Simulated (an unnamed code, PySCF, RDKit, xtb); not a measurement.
# CH6NOSb: a search for the lowest isomer, part 2 of 2

Task: start from the formula CH6NOSb, draw up candidate structures, narrow them down in stages, and characterise the one that lies lowest at 298.15 K.

xtb, the unnamed code and PySCF; isolated molecules.

## Step 11: c989 at MP2/def2-TZVPP

File input.yaml:

```yaml
crystal:
  periodic: [false, false, false]
  atoms:
    - {symbol: C, position_ang: [0.183095, 0.228954, 1.448107]}
    - {symbol: "N", position_ang: [-1.200971, -1.618684, -0.517214]}
    - {symbol: O, position_ang: [0.676523, 0.766415, -1.415155]}
    - {symbol: Sb, position_ang: [-1.010759, 0.422484, -0.350305]}
    - {symbol: H, position_ang: [-0.312352, -2.117520, -0.442296]}
    - {symbol: H, position_ang: [0.451830, 1.120895, -2.287184]}
    - {symbol: H, position_ang: [1.173615, -0.131420, 1.133347]}
    - {symbol: H, position_ang: [0.291705, 1.200952, 1.949497]}
    - {symbol: H, position_ang: [-0.293649, -0.492986, 2.125947]}
    - {symbol: H, position_ang: [-1.658357, -1.917571, -1.378913]}
basis:
  gaussian:
    orbitals: def2-TZVPP
correlation:
  method: mp2
  frozen_orbitals: {H: 0, "N": 1, C: 1, O: 1, Sb: 4}
```

Launch:

```console
$ dft run input.yaml --threads 2 --pin off --max-ram 4350MiB --events-out events.jsonl --progress --plain --runs-dir runs
```

Standard output, cut to the lines that bear on the results:

```text
Warning: RAYON_NUM_THREADS=2 ignored (pool sized by the plan → 2); use --threads N
Functional definition: HF
  name "HF"
[...]
1503 factors; integrals over basis functions are off by at most 1.1e-3 eV
[...]
mean field -11157.33199111 eV, -410.0243879622 hartree, gradient 2.3e-6 eV, S^2 0.000000; 0 other end points of the search recorded, 0 dependent functions left out
7 core orbitals not correlated: weight in the atoms' cores, before any rotation towards them, 1.000 or more for the frozen orbitals, at most 0.000 for the correlated occupied ones
reference -11157.33199111 eV, -410.0243879622 hartree; 18, 18 occupied and 202, 202 virtual orbitals, 1503 factors
second order -27.18030463 eV of doubles, -0.00000000 eV of singles
Total energy: -11184.51229574 eV, -411.0232457339 hartree
```

It took 4.2 s on 2 threads of Intel Xeon 6975P-C (Granite Rapids), shared host.

## Step 12: c308b at CCSD(T)/def2-SVP

File input.yaml:

```yaml
crystal:
  periodic: [false, false, false]
  atoms:
    - {symbol: C, position_ang: [-0.430884, -0.847277, 0.153555]}
    - {symbol: "N", position_ang: [1.382400, 1.070040, -1.357945]}
    - {symbol: O, position_ang: [-0.249925, 2.191467, 0.872220]}
    - {symbol: Sb, position_ang: [-0.604369, 1.119641, -0.785910]}
    - {symbol: H, position_ang: [-1.261381, -0.989855, 0.860040]}
    - {symbol: H, position_ang: [-0.458645, -1.645343, -0.604654]}
    - {symbol: H, position_ang: [0.521476, -0.887499, 0.703832]}
    - {symbol: H, position_ang: [1.773428, 0.130809, -1.432154]}
    - {symbol: H, position_ang: [1.592606, 1.575699, -2.217898]}
    - {symbol: H, position_ang: [0.695362, 2.094551, 1.072746]}
basis:
  gaussian: {orbitals: def2-SVP}
correlation: {method: ccsd_t, frozen_orbitals: {H: 0, "N": 1, C: 1, O: 1, Sb: 4}}
```

Launch:

```console
$ dft run input.yaml --threads 2 --pin off --max-ram 4350MiB --events-out events.jsonl --progress --plain --runs-dir runs
```

Standard output, cut to the lines that bear on the results:

```text
Warning: RAYON_NUM_THREADS=2 ignored (pool sized by the plan → 2); use --threads N
[... 2 set-up lines as earlier in the session ...]
[...]
1066 factors; integrals over basis functions are off by at most 1.4e-3 eV
[...]
mean field -11150.92078732 eV, -409.7887805685 hartree, gradient 2.1e-6 eV, S^2 0.000000; 0 other end points of the search recorded, 0 dependent functions left out
7 core orbitals not correlated: weight in the atoms' cores, before any rotation towards them, 1.000 or more for the frozen orbitals, at most 0.000 for the correlated occupied ones
reference -11150.92078732 eV, -409.7887805685 hartree; 18, 18 occupied and 73, 73 virtual orbitals, 1066 factors
second order -17.22605641 eV of doubles, -0.00000000 eV of singles
cycle   1  -17.67968657 eV  change   -4.5e-1 eV  update   1.1e-1
[...]
cycle  10  -18.27224114 eV  change    1.7e-6 eV  update   2.0e-5
perturbative correction -0.51713220 eV, -0.0190042578 hartree
Total energy: -11169.71016067 eV, -410.4792773030 hartree
```

It took 6.9 s on 2 threads of Intel Xeon 6975P-C (Granite Rapids), shared host.

## Step 13: Putting it together

Energies in kcal/mol from c989; G adds the thermal terms to the CCSD(T)/def2-SVP + MP2/def2-TZVPP - MP2/def2-SVP energy. The columns left of the relaxed level are at the tight-binding geometries.

| label | SMILES | spin | GFN2-xTB | HF/STO-3G | r2SCAN-D4/def2-SVP | B3LYP-D3(BJ)/def2-SVP | HF/def2-SVP | MP2/def2-SVP | CCSD(T)/def2-SVP + MP2/def2-TZVPP - MP2/def2-SVP | G | share at equilibrium | T1 |
| --- | --- | --- | --- | --- | --- | --- | --- | --- | --- | --- | --- | --- |
| c989 | [CH3][Sb]([NH2])[OH] | singlet | 0.0 | 0.0 | 0.0 | 0.0 | 0.0 | 0.0 | 0.0 | 0.0 | 79.5 % | 0.013 |
| c308b | [CH3][Sb]([NH2])[OH] | singlet | -0.9 | 1.4 | 2.9 | 1.5 | 1.5 | 2.1 | 1.2 | 0.8 | 20.5 % | 0.013 |
| c824b | C[NH][SbH][OH] | singlet | 2.6 | 12.4 | 13.7 | 12.4 | 11.9 | 13.5 | 17.5 | 17.5 | < 0.1 % | 0.013 |

Lowest found: c989, `[CH3][Sb]([NH2])[OH]`, a singlet of point group C1. Bond lengths: C1–Sb4 2.167 Å, N2–Sb4 2.057 Å, O3–Sb4 2.025 Å, N2–H5 1.022 Å, O3–H6 0.968 Å, C1–H7 1.100 Å, C1–H8 1.099 Å, C1–H9 1.099 Å, N2–H10 1.020 Å. Some angles: C1–Sb4–N2 91.7°, C1–Sb4–O3 89.6°, N2–Sb4–O3 101.7°, Sb4–C1–H7 106.7°, Sb4–C1–H8 110.7°, Sb4–C1–H9 109.4°, Sb4–N2–H5 113.5°, Sb4–N2–H10 113.6°, Sb4–O3–H6 110.0°, H7–C1–H8 109.3°.

```xyz
10

C     0.1831    0.2290    1.4481
N    -1.2010   -1.6187   -0.5172
O     0.6765    0.7664   -1.4152
Sb   -1.0108    0.4225   -0.3503
H    -0.3124   -2.1175   -0.4423
H     0.4518    1.1209   -2.2872
H     1.1736   -0.1314    1.1333
H     0.2917    1.2010    1.9495
H    -0.2936   -0.4930    2.1259
H    -1.6584   -1.9176   -1.3789
```

## Step 14: Density, orbitals and dipole (PBE0/def2-TZVPD)

File input.yaml:

```yaml
basis:
  gaussian: {orbitals: def2-TZVPD}
crystal:
  periodic: [false, false, false]
  atoms:
    - {symbol: C, position_ang: [0.183095, 0.228954, 1.448107]}
    - {symbol: "N", position_ang: [-1.200971, -1.618684, -0.517214]}
    - {symbol: O, position_ang: [0.676523, 0.766415, -1.415155]}
    - {symbol: Sb, position_ang: [-1.010759, 0.422484, -0.350305]}
    - {symbol: H, position_ang: [-0.312352, -2.117520, -0.442296]}
    - {symbol: H, position_ang: [0.451830, 1.120895, -2.287184]}
    - {symbol: H, position_ang: [1.173615, -0.131420, 1.133347]}
    - {symbol: H, position_ang: [0.291705, 1.200952, 1.949497]}
    - {symbol: H, position_ang: [-0.293649, -0.492986, 2.125947]}
    - {symbol: H, position_ang: [-1.658357, -1.917571, -1.378913]}
hamiltonian: {xc: {name: PBE0}}
output: {forces: true, orbitals: {seedname: orbitals}}
```

Launch:

```console
$ dft run input.yaml --threads 2 --pin off --max-ram 4350MiB --events-out events.jsonl --progress --plain --runs-dir runs
```

Standard output, cut to the lines that bear on the results:

```text
Warning: RAYON_NUM_THREADS=2 ignored (pool sized by the plan → 2); use --threads N
Functional definition: PBE0
  name "PBE0"
[...]
1326 factors; their error is unknown
[...]
mean field -11207.22695082 eV, -411.8579939113 hartree, gradient 3.6e-5 eV, S^2 0.000000; 0 other end points of the search recorded, 0 dependent functions left out
[...]
reference -11207.22699307 eV, -411.8579954640 hartree; 25, 25 occupied and 199, 199 virtual orbitals, 1326 factors
[...]
Atom 5 at     0.451830     1.120895    -2.287184 Å, force     0.104521    -0.113709     0.288902 eV/Å
Atom 6 at     1.173615    -0.131420     1.133347 Å, force    -0.269951     0.085760     0.093738 eV/Å
Atom 7 at     0.291705     1.200952     1.949497 Å, force    -0.038454    -0.273615    -0.148101 eV/Å
Atom 8 at    -0.293649    -0.492986     2.125947 Å, force     0.123149     0.207025    -0.188266 eV/Å
Atom 9 at    -1.658357    -1.917571    -1.378913 Å, force     0.153929     0.123547     0.274957 eV/Å
Dipole moment:    -0.189663     0.047543    -0.110386 e Å
```

Wall time 5.4 s (2 threads of Intel Xeon 6975P-C (Granite Rapids), shared host); peak memory 0.61 GiB.

## Step 15: Frequencies after a tight-binding relaxation (GFN2-xTB)

File start.xyz:

```xyz
10
c989
C      0.183095     0.228954     1.448107
N     -1.200971    -1.618684    -0.517214
O      0.676523     0.766415    -1.415155
Sb    -1.010759     0.422484    -0.350305
H     -0.312352    -2.117520    -0.442296
H      0.451830     1.120895    -2.287184
H      1.173615    -0.131420     1.133347
H      0.291705     1.200952     1.949497
H     -0.293649    -0.492986     2.125947
H     -1.658357    -1.917571    -1.378913
```

Launch:

```console
$ xtb start.xyz --gfn 2 --ohess tight
```

Standard output, cut to the lines that bear on the results:

```text
[...]
         ::                     SUMMARY                     ::
         :::::::::::::::::::::::::::::::::::::::::::::::::::::
         :: total energy             -14.413030944691 Eh    ::
         :: gradient norm              0.000752276363 Eh/a0 ::
         :: HOMO-LUMO gap              5.026781155952 eV    ::
         ::.................................................::
         :: SCC energy               -14.530604456377 Eh    ::
         :: -> isotropic ES            0.063778982117 Eh    ::
         :: -> anisotropic ES          0.000054315829 Eh    ::
         :: -> anisotropic XC          0.004806721528 Eh    ::
         :: -> dispersion             -0.005425342992 Eh    ::
         :: repulsion energy           0.117573511686 Eh    ::
         :: add. restraining           0.000000000000 Eh    ::
         :: total charge               0.000000000000 e     ::
         :::::::::::::::::::::::::::::::::::::::::::::::::::::
[...]
          | TOTAL ENERGY              -14.413030944691 Eh   |
          | TOTAL ENTHALPY            -14.332163342879 Eh   |
          | TOTAL FREE ENERGY         -14.373128471506 Eh   |
          | GRADIENT NORM               0.000752283065 Eh/α |
[...]
```

## Step 16: Electronic excitations (TD-CAM-B3LYP/def2-SVPD)

An in-house driver calls PySCF's response routines at TD-CAM-B3LYP/def2-SVPD; it has no typed input.

Standard output:

```text
coarse grid: 38344 points
cycle   1  E = -409.9938593278  dE = -2.431e+01  |g| = 2.769e+00  |ddm| = 1.214e+01
cycle   2  E = -408.9573637342  dE =  1.036e+00  |g| = 3.001e+00  |ddm| = 1.651e+01
cycle   3  E = -411.5717144634  dE = -2.614e+00  |g| = 8.203e-01  |ddm| = 1.376e+01
cycle   4  E = -411.7035289998  dE = -1.318e-01  |g| = 4.951e-01  |ddm| = 1.254e+00
cycle   5  E = -411.7541931664  dE = -5.066e-02  |g| = 8.361e-02  |ddm| = 6.898e-01
cycle   6  E = -411.7559050851  dE = -1.712e-03  |g| = 4.254e-02  |ddm| = 1.926e-01
cycle   7  E = -411.7562637261  dE = -3.586e-04  |g| = 1.477e-02  |ddm| = 4.380e-02
cycle   8  E = -411.7563289095  dE = -6.518e-05  |g| = 2.503e-03  |ddm| = 4.956e-02
cycle   9  E = -411.7563320961  dE = -3.187e-06  |g| = 1.276e-03  |ddm| = 7.732e-03
final grid: 79688 points
cycle  10  E = -411.7563491888  dE = -2.276e-07  |g| = 1.330e-03  |ddm| = 3.961e-03
cycle  11  E = -411.7563490776  dE =  1.112e-07  |g| = 1.565e-03  |ddm| = 2.761e-03
cycle  12  E = -411.7563496793  dE = -6.017e-07  |g| = 1.706e-04  |ddm| = 1.512e-03
cycle  13  E = -411.7563496862  dE = -6.957e-09  |g| = 4.994e-05  |ddm| = 1.723e-04
cycle  14  E = -411.7563496882  dE = -2.009e-09  |g| = 2.220e-05  |ddm| = 2.251e-04
cycle  15  E = -411.7563496884  dE = -1.289e-10  |g| = 5.961e-06  |ddm| = 5.364e-05
converged SCF energy = -411.7563496884

Static polarisability (au): isotropic 69.530, principal 62.199 70.809 75.582

Singlet excitations
state   eV       nm        f      main configurations
  1   5.4930    225.7   0.08168   H->L 0.89
  2   5.9064    209.9   0.06935   H->L+1 0.65, H-1->L 0.18, H-1->L+1 0.08
  3   6.0883    203.6   0.12212   H-1->L 0.65, H->L+1 0.17
  4   6.1974    200.1   0.05772   H-1->L+1 0.80, H->L+1 0.08
  5   6.7079    184.8   0.01364   H-2->L 0.73, H->L+2 0.08
  6   6.8441    181.2   0.09323   H->L+2 0.76, H->L+3 0.11
  7   7.1440    173.6   0.10559   H->L+3 0.51, H-1->L+2 0.20
  8   7.3720    168.2   0.04808   H-1->L+2 0.58, H->L+3 0.15, H-2->L+1 0.12

Triplet excitations (Tamm-Dancoff, eV): 4.4155 4.8848 5.3445
```

The roots found:

| excited state | energy (eV) | strength |
| --- | --- | --- |
| 1 | 5.493 | 0.0817 |
| 2 | 5.906 | 0.0693 |
| 3 | 6.088 | 0.1221 |
| 4 | 6.197 | 0.0577 |
| 5 | 6.708 | 0.0136 |
| 6 | 6.844 | 0.0932 |
| 7 | 7.144 | 0.1056 |
| 8 | 7.372 | 0.0481 |

## Step 17: The cation at the same geometry (PBE0/def2-TZVPD)

Edit input.yaml of step 14 so:

```diff
@@ -1,3 +1 @@
-basis:
-  gaussian: {orbitals: def2-TZVPD}
 crystal:
@@ -15,3 +13,6 @@
     - {symbol: H, position_ang: [-1.658357, -1.917571, -1.378913]}
-hamiltonian: {xc: {name: PBE0}}
-output: {forces: true, orbitals: {seedname: orbitals}}
+basis:
+  gaussian: {orbitals: def2-TZVPD}
+total_charge: 1
+magnetization: {spin_polarized: true, initial_magnetization: 1}
+hamiltonian: {xc: pbe0}
```

Launch:

```console
$ dft run input.yaml --threads 2 --pin off --max-ram 4350MiB --events-out events.jsonl --progress --plain --runs-dir runs
```

Standard output, cut to the lines that bear on the results:

```text
Warning: RAYON_NUM_THREADS=2 ignored (pool sized by the plan → 2); use --threads N
[... 2 set-up lines as earlier in the session ...]
[...]
1326 factors; their error is unknown
[...]
mean field -11198.19880795 eV, -411.5262157805 hartree, gradient 1.3e-5 eV, S^2 0.764584; 4 other end points of the search recorded, 0 dependent functions left out
reference -11198.19884892 eV, -411.5262172859 hartree; 25, 24 occupied and 199, 200 virtual orbitals, 1326 factors
Total energy: -11198.19884892 eV, -411.5262172859 hartree
```

Run time: 12 s. Hardware: 2 threads of Intel Xeon 6975P-C (Granite Rapids), shared host; peak memory 0.73 GiB.

Difference from the parent: 9.03 eV.

## Step 18: The anion at the same geometry (PBE0/def2-TZVPD)

File input.yaml:

```yaml
basis:
  gaussian:
    orbitals: def2-TZVPD
crystal:
  periodic: [false, false, false]
  atoms:
    - {symbol: C, position_ang: [0.183095, 0.228954, 1.448107]}
    - {symbol: N, position_ang: [-1.200971, -1.618684, -0.517214]}
    - {symbol: O, position_ang: [0.676523, 0.766415, -1.415155]}
    - {symbol: Sb, position_ang: [-1.010759, 0.422484, -0.350305]}
    - {symbol: H, position_ang: [-0.312352, -2.117520, -0.442296]}
    - {symbol: H, position_ang: [0.451830, 1.120895, -2.287184]}
    - {symbol: H, position_ang: [1.173615, -0.131420, 1.133347]}
    - {symbol: H, position_ang: [0.291705, 1.200952, 1.949497]}
    - {symbol: H, position_ang: [-0.293649, -0.492986, 2.125947]}
    - {symbol: H, position_ang: [-1.658357, -1.917571, -1.378913]}
total_charge: -1
magnetization:
  spin_polarized: true
  initial_magnetization: 1
hamiltonian:
  xc: pbe0
scf:
  lower_state_search: "off"
```

Launch:

```console
$ dft run input.yaml --threads 2 --pin off --max-ram 4350MiB --events-out events.jsonl --progress --plain --runs-dir runs
```

Standard output, cut to the lines that bear on the results:

```text
Warning: RAYON_NUM_THREADS=2 ignored (pool sized by the plan → 2); use --threads N
[... 2 set-up lines as earlier in the session ...]
[...]
1326 factors; their error is unknown
[...]
mean field -11206.56132685 eV, -411.8335326816 hartree, gradient 7.5e-6 eV, S^2 0.752492; 0 other end points of the search recorded, 0 dependent functions left out
reference -11206.56136971 eV, -411.8335342569 hartree; 26, 25 occupied and 198, 199 virtual orbitals, 1326 factors
Total energy: -11206.56136971 eV, -411.8335342569 hartree
Checks for a lower state left out: stability, starts, cluster_reference, orbital_swaps, neighbouring_geometries, increment
```

It took 6.3 s on 2 threads of Intel Xeon 6975P-C (Granite Rapids), shared host; peak memory 0.68 GiB.

Parent less the species with the added electron: -0.67 eV. The extra electron isn't bound at this geometry, so the number measures the basis, not the molecule.

## Step 19: The triplet at the same geometry (PBE0/def2-TZVPD)

Edit input.yaml of step 18 so:

```diff
@@ -1,4 +1 @@
-basis:
-  gaussian:
-    orbitals: def2-TZVPD
 crystal:
@@ -7,3 +4,3 @@
     - {symbol: C, position_ang: [0.183095, 0.228954, 1.448107]}
-    - {symbol: N, position_ang: [-1.200971, -1.618684, -0.517214]}
+    - {symbol: "N", position_ang: [-1.200971, -1.618684, -0.517214]}
     - {symbol: O, position_ang: [0.676523, 0.766415, -1.415155]}
@@ -16,9 +13,9 @@
     - {symbol: H, position_ang: [-1.658357, -1.917571, -1.378913]}
-total_charge: -1
+basis:
+  gaussian:
+    orbitals: def2-TZVPD
 magnetization:
   spin_polarized: true
-  initial_magnetization: 1
+  initial_magnetization: 2
 hamiltonian:
   xc: pbe0
-scf:
-  lower_state_search: "off"
```

Launch:

```console
$ dft run input.yaml --threads 2 --pin off --max-ram 4350MiB --events-out events.jsonl --progress --plain --runs-dir runs
```

Standard output, cut to the lines that bear on the results:

```text
Warning: RAYON_NUM_THREADS=2 ignored (pool sized by the plan → 2); use --threads N
[... 2 set-up lines as earlier in the session ...]
[...]
1326 factors; their error is unknown
[...]
mean field -11202.92328558 eV, -411.6998371310 hartree, gradient 2.0e-5 eV, S^2 2.006619; 4 other end points of the search recorded, 0 dependent functions left out
reference -11202.92333239 eV, -411.6998388511 hartree; 26, 24 occupied and 198, 200 virtual orbitals, 1326 factors
Total energy: -11202.92333239 eV, -411.6998388511 hartree
```

Wall time 12 s (2 threads of Intel Xeon 6975P-C (Granite Rapids), shared host); peak memory 0.74 GiB.

It lies 4.30 eV above the singlet.

## Step 20: What came out

The summary covers parts 1 to 2.

| quantity | value |
| --- | --- |
| lowest structure found | [CH3][Sb]([NH2])[OH], singlet, C1 |
| next finalist | [CH3][Sb]([NH2])[OH], singlet, 0.8 kcal/mol higher in G |
| share at equilibrium, among the finalists | 79.5 % |
| funnel | 106 starts, 99 minima at GFN2-xTB, 19 screening runs, 3 rescued, 6 relaxed, 3 ranked |
| harmonic wavenumbers, lowest and highest (B3LYP-D3(BJ)/def2-SVP) | 89 and 3814 cm⁻¹ |
| rotational constants, same geometry | 0.1396, 0.1286, 0.104 cm⁻¹ |
| dipole moment (PBE0/def2-TZVPD) | 1.08 D |
| HOMO energy (PBE0/def2-TZVPD) | -7.08 eV |
| LUMO energy (PBE0/def2-TZVPD) | -0.71 eV |
| HOMO–LUMO gap (PBE0/def2-TZVPD) | 6.37 eV |
| lowest excitation (TD-CAM-B3LYP/def2-SVPD) | 5.49 eV (f = 0.082) |
| strongest of the states computed, same level | 6.09 eV (f = 0.122) |
| lowest triplet excitation, same level, Tamm-Dancoff | 4.42 eV |
| vertical ionisation energy | 9.03 eV |
| vertical electron affinity | -0.67 eV (unbound: the value depends on the basis) |
| vertical triplet less singlet | +4.30 eV |

**Reading.** `[CH3][Sb]([NH2])[OH]` comes out lowest. The next finalist is drawn with the same bonds. At 0.8 kcal/mol the two aren't resolved. GFN2-xTB, HF/STO-3G, r2SCAN-D4/def2-SVP, B3LYP-D3(BJ)/def2-SVP, HF/def2-SVP and MP2/def2-SVP already put its bonding pattern lowest among the structures in one piece. Spin-orbit coupling, which matters for elements this heavy, is left out. 6 minima inside the window were never screened. The search is not exhaustive (a finite list of starts, one conformer a finalist), so a lower isomer can't be ruled out. Patterns outside the rules of the enumeration were met only by chance. The lowest isomer need not be the one that is made and kept in a bottle, which depends on barriers.
